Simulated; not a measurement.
Consider the interaction energy of a dimer with the counterpoise correction of CH4BF, SMILES BCF (unnamed code's Python interface).

`ch4bf_dimer.py`:
```python
"""Binding of a CH4BF dimer at a trial geometry."""

import dft as az

BASIS_SET = "cc-pVDZ"
FUNCTIONAL = "hf"

FIRST = [
    ("B", (-0.7017, 0.0983, -0.5046)),
    ("C", (0.5424, -0.0447, 0.3784)),
    ("F", (0.5606, -1.331, 0.8568)),
    ("H", (-1.4265, -0.7449, -0.6792)),
    ("H", (-0.9664, 1.178, -1.046)),
    ("H", (0.5148, 0.6899, 1.2248)),
    ("H", (1.4765, 0.1544, -0.2305)),
]
SECOND = [
    ("B", (-2.2353, -2.7636, -2.7583)),
    ("C", (-2.0754, -1.4967, -3.6052)),
    ("F", (-0.7324, -1.2271, -3.691)),
    ("H", (-1.3605, -3.3169, -2.3164)),
    ("H", (-3.3595, -3.2138, -2.5085)),
    ("H", (-2.6208, -0.6358, -3.1383)),
    ("H", (-2.5028, -1.6645, -4.6407)),
]

def energy(atoms, ghosts=()):
    molecule = az.Crystal.molecule()
    for symbol, xyz in atoms:
        molecule = molecule.atom(symbol, xyz)
    calc = (
        molecule.calculation()
        .basis(gaussian=BASIS_SET)
        .functional(FUNCTIONAL)
    )
    deck = calc.input()
    if ghosts:
        deck = deck.set(az.key.basis.gaussian.ghost_atoms, [{"symbol": s, "position_ang": list(xyz)} for s, xyz in ghosts])
    return az.Session.from_dict(deck).plan().execute().report["free_energy_ev"]

# monomers in their own basis and in the basis of the dimer
both = energy(FIRST + SECOND)
alone = energy(FIRST) + energy(SECOND)
ghosted = energy(FIRST, SECOND) + energy(SECOND, FIRST)
print(f"dimer {both:.6f} eV")
print(f"interaction, uncorrected   {96.485332 * (both - alone):8.3f} kJ/mol")
print(f"interaction, counterpoise  {96.485332 * (both - ghosted):8.3f} kJ/mol")
print(f"basis-set superposition    {96.485332 * (alone - ghosted):8.3f} kJ/mol")
```

How large is the interaction at this pose, and how much of it is basis-set superposition?

Uncorrected it is -4.690 kJ/mol, with the counterpoise correction -1.428 kJ/mol; the difference, 3.262 kJ/mol, is the superposition error.

What the script printed:

```console
$ python ch4bf_dimer.py
dimer -8940.957853 eV
interaction, uncorrected     -4.690 kJ/mol
interaction, counterpoise    -1.428 kJ/mol
basis-set superposition       3.262 kJ/mol
```

Reading the output:
- Total energies depend on the basis set; only differences at equal settings carry meaning.
- The dimer is a generated trial pose of unrelaxed monomers, not a minimum, so the figure is no binding energy, and the basis set is small.
- Hartree-Fock leaves correlation out, so bond, atomisation and ionisation energies come out well too low.
- This level lacks the dispersion part of the attraction (electrostatics and induction are there), which can decide the sign where the interaction is weak.
- Hardware and time: 3.2 s on 1 thread of Arm Neoverse V2 (shared host), peak memory 0.28 GiB.
